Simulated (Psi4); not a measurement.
# doublet [SnCl2]+ at 4 levels

We compute a comparison of 4 runs (UHF/STO-3G, U-wB97X-V/def2-SVP, UHSE06/def2-SVP, UTPSSh/def2-SVP) of doublet [SnCl2]+. 

The calculation is run with Psi4 1.11.

1 further run of the same task is left out (set aside as unsound or not needed).

## (1) The system as given

[SnCl2]+: 3 atoms, total charge +1, spin state doublet. As SMILES of the parent species, `[Cl][Sn][Cl]`. Geometry: relaxed at PBE0-D4/def2-TZVP. That shape belongs to the parent species and isn't relaxed for this state.

Bond lengths: Cl1–Sn2 2.363 Å, Sn2–Cl3 2.363 Å. Angles: Cl1–Sn2–Cl3 98.4°.

## (2) Energy and forces at UHF/STO-3G (run 1)

The input, cl2sn.json:

```json
{
  "schema_name": "qcschema_input",
  "schema_version": 1,
  "molecule": {
    "schema_name": "qcschema_molecule",
    "schema_version": 2,
    "symbols": ["Cl", "Sn", "Cl"],
    "geometry": [2.18112189, 2.30678868, 1.42863295, -1.50592275, 0.98057889, -0.71167086, -0.69579716, -3.41001079, -0.74190648],
    "molecular_charge": 1,
    "molecular_multiplicity": 2,
    "fix_symmetry": "c1",
    "fix_com": true,
    "fix_orientation": true
  },
  "driver": "gradient",
  "model": {
    "method": "hf",
    "basis": "STO-3G"
  },
  "keywords": {
    "reference": "uhf",
    "puream": true,
    "e_convergence": 1e-09,
    "d_convergence": 1e-08,
    "scf_type": "pk",
    "maxiter": 200,
    "scf_properties": ["LOWDIN_CHARGES", "MAYER_INDICES", "QUADRUPOLE"]
  }
}
```

Command:

```console
$ psi4 --qcschema cl2sn.json -n 1 --memory 1600MB
```

stdout:

```text
[...]
  Running in c1 symmetry.
[...]
  Nuclear repulsion =  423.522351830074967
[...]
  Multiplicity = 2
[...]
  Nalpha       = 42
  Nbeta        = 41
[...]
    Number of basis functions: 45
[...]
   @UHF iter   1: -6872.26115292179657   -2.92228e+00   7.30730e-03 DIIS/ADIIS
[...]
   @UHF iter  13: -6872.33989907947944   -3.63798e-12   3.01987e-09 DIIS
[...]
   @S^2 Observed:                7.611731628E-01
[...]
    Orbital Energies [Eh]
    ---------------------
    Alpha Occupied:
       1A   -1030.291411     2A   -153.921655     3A   -145.751296
       4A   -145.751030     5A   -145.750571     6A   -103.902390
       7A   -103.902382     8A    -29.997586     9A    -26.980717
      10A    -26.979144    11A    -26.978153    12A    -18.582939
      13A    -18.582463    14A    -18.582190    15A    -18.580250
      16A    -18.580001    17A    -10.586888    18A    -10.586611
      19A     -8.033001    20A     -8.032784    21A     -8.024536
      22A     -8.024474    23A     -8.024446    24A     -8.024441
      25A     -5.206635    26A     -3.961701    27A     -3.957104
      28A     -3.954895    29A     -1.296007    30A     -1.290887
      31A     -1.279205    32A     -1.279018    33A     -1.273979
      34A     -1.217923    35A     -1.188230    36A     -0.764840
[...]
  @UHF Final Energy: -6872.33989907947944
   => Energetics <=
    Nuclear Repulsion Energy =            423.5223518300749674
    One-Electron Energy =              -10326.8546501225682732
    Two-Electron Energy =                3030.9923992130134138
    Total Energy =                      -6872.3398990794794372
  UHF NO Occupations:
  HONO-2 :   40  A 1.9988339
  HONO-1 :   41  A 1.9962680
[...]
 Multipole Moments:
 ------------------------------------------------------------------------------------
     Multipole            Electronic (a.u.)      Nuclear  (a.u.)        Total (a.u.)
 ------------------------------------------------------------------------------------
 L = 1.  Multiply by 2.5417464519 to convert [e a0] to [Debye]
 Dipole X            :         47.5995529          -50.0456171           -2.4460642
 Dipole Y            :        -28.6529705           30.2741686            1.6211981
 Dipole Z            :         22.7564092          -23.9091930           -1.1527838
 Magnitude           :                                                    3.1528438
 L = 2.  Multiply by 1.3450342976 to convert [e a0^2] to [Debye ang]
 Quadrupole XX       :       -231.4697595          202.4944150          -28.9753445
 Quadrupole XY       :        -55.7174093           52.0352699           -3.6821394
[...]
  -Total Gradient:
     Atom            X                  Y                   Z
    ------   -----------------  -----------------  -----------------
       1        0.027885876757     0.001461051119     0.015271488389
       2       -0.040436738029     0.027559284074    -0.018972280245
       3        0.012550860463    -0.029020334733     0.003700791424
[...]
```

The result, in JSON:

```text
{
 "driver": "gradient",
 "model": {
  "method": "hf",
  "basis": "STO-3G"
 },
 "success": true,
 "return_result": [0.027885876757159783, 0.0014610511188356476, 0.015271488389375157, -0.040436738028959085, 0.02755928407355271, -0.018972280244783035, 0.012550860462529637, -0.02902033473298718, 0.003700791424127451],
 "properties": {
  "calcinfo_nbasis": 45,
  "calcinfo_nmo": 45,
  "calcinfo_nalpha": 42,
  "calcinfo_nbeta": 41,
  "calcinfo_natom": 3,
  "nuclear_repulsion_energy": 423.52235183007497,
  "return_energy": -6872.339899079479,
  "return_gradient": [0.027885876757159783, 0.0014610511188356476, 0.015271488389375157, -0.040436738028959085, 0.02755928407355271, -0.018972280244783035, 0.012550860462529637, -0.02902033473298718, 0.003700791424127451],
  "scf_one_electron_energy": -10326.854650122568,
  "scf_two_electron_energy": 3030.9923992130134,
  "scf_dipole_moment": [-2.446064206873544, 1.621198089117044, -1.1527838311076408],
  "scf_total_energy": -6872.339899079479,
  "scf_total_gradient": [0.027885876757159783, 0.0014610511188356476, 0.015271488389375157, -0.040436738028959085, 0.02755928407355271, -0.018972280244783035, 0.012550860462529637, -0.02902033473298718, 0.003700791424127451],
  "scf_iterations": 13
 }
}
```

It took 1.9 s on 1 thread of Intel Xeon 6975P-C (Granite Rapids), shared host; peak memory 0.2 GiB.

## (3) A single-point energy at U-wB97X-V/def2-SVP (core potential) (run 2)

The input, cl2sn.in:

```
memory 1600 mb

molecule molecule1 {
  1 2
  Cl     1.154200     1.220700     0.756000
  Sn    -0.796900     0.518900    -0.376600
  Cl    -0.368200    -1.804500    -0.392600
  symmetry c1
}

set {
  basis def2-SVP
  reference uks
  puream true
  e_convergence 1e-09
  d_convergence 1e-08
  scf_type pk
  dft_radial_points 99
  dft_spherical_points 590
  maxiter 200
}

energy_value = energy('wb97x-v')
```

Command:

```console
$ psi4 -i cl2sn.in -o cl2sn.out -n 1
```

cl2sn.out:

```text
[...]
    !!!  WARNING: ECP capability is in beta. Please check occupations closely.  !!!
[...]
  Running in c1 symmetry.
[...]
  Nuclear repulsion =  210.297974598311555
[...]
  Multiplicity = 2
[...]
  Nalpha       = 28
  Nbeta        = 27
[...]
    Number of basis functions: 62
[...]
   @UKS iter   1: -1133.88447915333768   -1.14758e+00   4.83258e-03 DIIS/ADIIS
[...]
   @UKS iter  17: -1133.98100513213467   -4.68390e-11   7.64849e-09 DIIS
[...]
   @S^2 Observed:                7.669646287E-01
[...]
    Orbital Energies [Eh]
    ---------------------
    Alpha Occupied:
       1A   -101.724511     2A   -101.724470     3A     -9.786763
       4A     -9.786745     5A     -7.550881     6A     -7.550881
       7A     -7.538864     8A     -7.538860     9A     -7.538545
      10A     -7.538539    11A     -5.524838    12A     -3.876250
      13A     -3.870590    14A     -3.868043    15A     -1.458011
      16A     -1.455382    17A     -1.454989    18A     -1.453098
      19A     -1.449133    20A     -1.172262    21A     -1.151753
      22A     -0.842054    23A     -0.709420    24A     -0.670198
      25A     -0.659918    26A     -0.639174    27A     -0.630261
      28A     -0.623261
    Alpha Virtual:
[...]
  @UKS Final Energy: -1133.98100513213467
   => Energetics <=
    Nuclear Repulsion Energy =            210.2979745983115549
    One-Electron Energy =               -2052.9241583680041003
    Two-Electron Energy =                 763.4084599069453816
    DFT Exchange-Correlation Energy =     -54.9859162656031657
    Empirical Dispersion Energy =           0.0000000000000000
    VV10 Nonlocal Energy =                  0.2226349962155981
    Total Energy =                      -1133.9810051321346691
[...]
 Multipole Moments:
 ------------------------------------------------------------------------------------
     Multipole            Electronic (a.u.)      Nuclear  (a.u.)        Total (a.u.)
 ------------------------------------------------------------------------------------
 L = 1.  Multiply by 2.5417464519 to convert [e a0] to [Debye]
 Dipole X            :        -34.1810716           33.1509764           -1.0300952
 Dipole Y            :         21.2140404          -20.5747249            0.6393155
 Dipole Z            :          0.0000000           -0.0000000            0.0000000
 Magnitude           :                                                    1.2123615
[...]
```

It took 18 s on 1 thread of Intel Xeon 6975P-C (Granite Rapids), shared host; peak memory 0.48 GiB.

## (4) Energy and forces at UHSE06/def2-SVP (core potential) (run 3)

The input, input.in:

```
memory 1600 mb

molecule geom {
  1 2
  Cl
  Sn 1 R2
  Cl 2 R3 1 A3

  R2 = 2.362646
  R3 = 2.362674
  A3 = 98.36668
  units angstrom
  symmetry c1
}

set basis def2-SVP
set reference uks
set puream true
set e_convergence 1e-09
set d_convergence 1e-08
set scf_type pk
set dft_radial_points 99
set dft_spherical_points 590
set maxiter 200

result, w = gradient('hse06', return_wfn=True)
print_variables()
```

Command:

```console
$ psi4 input.in input.out -n 1
```

input.out:

```text
[...]
    !!!  WARNING: ECP capability is in beta. Please check occupations closely.  !!!
[...]
  Running in c1 symmetry.
[...]
  Nuclear repulsion =  210.297972297021488
[...]
  Multiplicity = 2
[...]
  Nalpha       = 28
  Nbeta        = 27
[...]
    Number of basis functions: 62
[...]
   @UKS iter   1: -1133.85892985861437   -9.44343e-01   3.87083e-03 DIIS/ADIIS
[...]
   @UKS iter  14: -1133.88875264682974   -7.95808e-12   6.31775e-09 DIIS
[...]
   @S^2 Observed:                7.588370283E-01
[...]
    Orbital Energies [Eh]
    ---------------------
    Alpha Occupied:
       1A   -101.906290     2A   -101.906249     3A     -9.748964
       4A     -9.748943     5A     -7.490398     6A     -7.490398
       7A     -7.478592     8A     -7.478587     9A     -7.478481
      10A     -7.478475    11A     -5.440452    12A     -3.776025
      13A     -3.771346    14A     -3.769480    15A     -1.338841
      16A     -1.337064    17A     -1.335875    18A     -1.334572
      19A     -1.331192    20A     -1.054277    21A     -1.036352
      22A     -0.729682    23A     -0.611175    24A     -0.565640
      25A     -0.556743    26A     -0.538429    27A     -0.530890
      28A     -0.530655
    Alpha Virtual:
[...]
  @UKS Final Energy: -1133.88875264682974
   => Energetics <=
    Nuclear Repulsion Energy =            210.2979722970214880
    One-Electron Energy =               -2053.0800405811396558
    Two-Electron Energy =                 765.7736912737018429
    DFT Exchange-Correlation Energy =     -56.8803756364133051
    Empirical Dispersion Energy =           0.0000000000000000
    VV10 Nonlocal Energy =                  0.0000000000000000
    Total Energy =                      -1133.8887526468297438
[...]
 Multipole Moments:
 ------------------------------------------------------------------------------------
     Multipole            Electronic (a.u.)      Nuclear  (a.u.)        Total (a.u.)
 ------------------------------------------------------------------------------------
 L = 1.  Multiply by 2.5417464519 to convert [e a0] to [Debye]
 Dipole X            :        -30.3246160           29.5282440           -0.7963720
 Dipole Y            :        -26.1905340           25.5027297           -0.6878043
 Dipole Z            :          0.0000000            0.0000000            0.0000000
 Magnitude           :                                                    1.0522752
[...]
  -Total Gradient:
     Atom            X                  Y                   Z
    ------   -----------------  -----------------  -----------------
       1        0.007389655046     0.006549296565    -0.000000000028
       2       -0.014934934841    -0.012894095434     0.000000000508
       3        0.007559817228     0.006357327261    -0.000000000007
[...]
```

Run time: 14 s. Hardware: 1 thread of Intel Xeon 6975P-C (Granite Rapids), shared host; peak memory 0.47 GiB.

## (5) Energy and gradient at UTPSSh/def2-SVP (core potential) (run 4)

The input, cl2sn_ase.py:

```python
import numpy as np
from ase.calculators.psi4 import Psi4
from ase import Atoms

atoms = Atoms(['Cl', 'Sn', 'Cl'], positions=[
    [1.154200, 1.220700, 0.756000],
    [-0.796900, 0.518900, -0.376600],
    [-0.368200, -1.804500, -0.392600],
])
calc = Psi4(atoms=atoms, method='tpssh', basis='def2-SVP', memory='1600MB', num_threads=1, charge=1, multiplicity=2, label='calc', reference='uks')
calc.psi4.set_options({'puream': True, 'e_convergence': 1e-09, 'd_convergence': 1e-08, 'scf_type': 'pk', 'dft_radial_points': 99, 'dft_spherical_points': 590, 'maxiter': 200})
atoms.calc = calc

forces = atoms.get_forces()
print(f'energy: {atoms.get_potential_energy():.6f} eV')
print('forces / eV A^-1')
print(np.round(forces, 5))
```

Command:

```console
$ python cl2sn_ase.py
```

calc.dat:

```text
[...]
    !!!  WARNING: ECP capability is in beta. Please check occupations closely.  !!!
[...]
  Running in c1 symmetry.
[...]
  Nuclear repulsion =  210.297974598311555
[...]
  Multiplicity = 2
[...]
  Nalpha       = 28
  Nbeta        = 27
[...]
    Number of basis functions: 62
[...]
   @UKS iter   1: -1134.08013564479097   -9.18621e-01   3.89497e-03 ADIIS/DIIS
[...]
   @UKS iter  14: -1134.10887336938026   -3.86535e-12   6.98616e-09 DIIS
[...]
   @S^2 Observed:                7.560966556E-01
[...]
    Orbital Energies [Eh]
    ---------------------
    Alpha Occupied:
       1A   -101.589890     2A   -101.589851     3A     -9.614325
       4A     -9.614306     5A     -7.371516     6A     -7.371515
       7A     -7.359809     8A     -7.359804     9A     -7.359644
      10A     -7.359639    11A     -5.333253    12A     -3.690373
      13A     -3.685143    14A     -3.683868    15A     -1.294855
      16A     -1.292786    17A     -1.291861    18A     -1.290948
      19A     -1.287362    20A     -1.026073    21A     -1.008671
      22A     -0.715048    23A     -0.599877    24A     -0.554355
      25A     -0.545630    26A     -0.527614    27A     -0.523094
      28A     -0.519901
    Alpha Virtual:
[...]
  @UKS Final Energy: -1134.10887336938026
   => Energetics <=
    Nuclear Repulsion Energy =            210.2979745983115549
    One-Electron Energy =               -2052.9641847891325597
    Two-Electron Energy =                 775.5881229866389504
    DFT Exchange-Correlation Energy =     -67.0307861651982222
    Empirical Dispersion Energy =           0.0000000000000000
    VV10 Nonlocal Energy =                  0.0000000000000000
    Total Energy =                      -1134.1088733693800350
[...]
 Multipole Moments:
 ------------------------------------------------------------------------------------
     Multipole            Electronic (a.u.)      Nuclear  (a.u.)        Total (a.u.)
 ------------------------------------------------------------------------------------
 L = 1.  Multiply by 2.5417464519 to convert [e a0] to [Debye]
 Dipole X            :        -30.8622782           30.0622301           -0.8000481
 Dipole Y            :         21.0296151          -20.4844577            0.5451574
 Dipole Z            :        -14.4805524           14.1051711           -0.3753814
 Magnitude           :                                                    1.0383567
[...]
  -Total Gradient:
     Atom            X                  Y                   Z
    ------   -----------------  -----------------  -----------------
       1        0.005652218852    -0.005554837174     0.002469923727
       2       -0.012523960238     0.008538293870    -0.005875758700
       3        0.006929808412    -0.003023056405     0.003433076464
[...]
```

Standard output:

```text
energy: -30860.674347 eV
forces / eV A^-1
[[-0.29065  0.28564 -0.12701]
 [ 0.64401 -0.43906  0.30214]
 [-0.35635  0.15545 -0.17654]]
```

Wall time 15 s (1 thread of Intel Xeon 6975P-C (Granite Rapids), shared host); peak memory 0.8 GiB.

## (6) All runs side by side

| run | level | task | core potential | energy (Eh) | HOMO energy (eV) | LUMO energy (eV) | ⟨S²⟩ | wall time |
| --- | --- | --- | --- | --- | --- | --- | --- | --- |
| 1 | UHF/STO-3G | gradient | none | -6872.339899 | -15.51 | -6.40 | 0.761 | 1.9 s |
| 2 | U-wB97X-V/def2-SVP (core potential) | energy | def2 | -1133.981005 | -16.90 | -10.41 | 0.767 | 18 s |
| 3 | UHSE06/def2-SVP (core potential) | gradient | def2 | -1133.888753 | -14.18 | -12.61 | 0.759 | 14 s |
| 4 | UTPSSh/def2-SVP (core potential) | gradient | def2 | -1134.108873 | -13.92 | -12.60 | 0.756 | 15 s |

## (7) What came out

| quantity | value |
| --- | --- |
| run 4: total energy | -1134.10887 Eh |
| run 4: HOMO energy (highest over α and β) | -13.92 eV |
| run 4: LUMO energy (lowest over α and β) | -12.60 eV |
| run 4: ⟨S²⟩ | 0.756 |
| run 4: largest force on an atom | 0.836 eV/Å |

What this shows: Totals of different functionals can't be ranked against each other. Some runs of one species differ in core potentials or relativity; totals across that change don't compare. In run 1 the basis is minimal, so the values are rough. In run 1 relativity is left out where basis or elements ask for it. All runs together took 49 s, the longest 18 s.
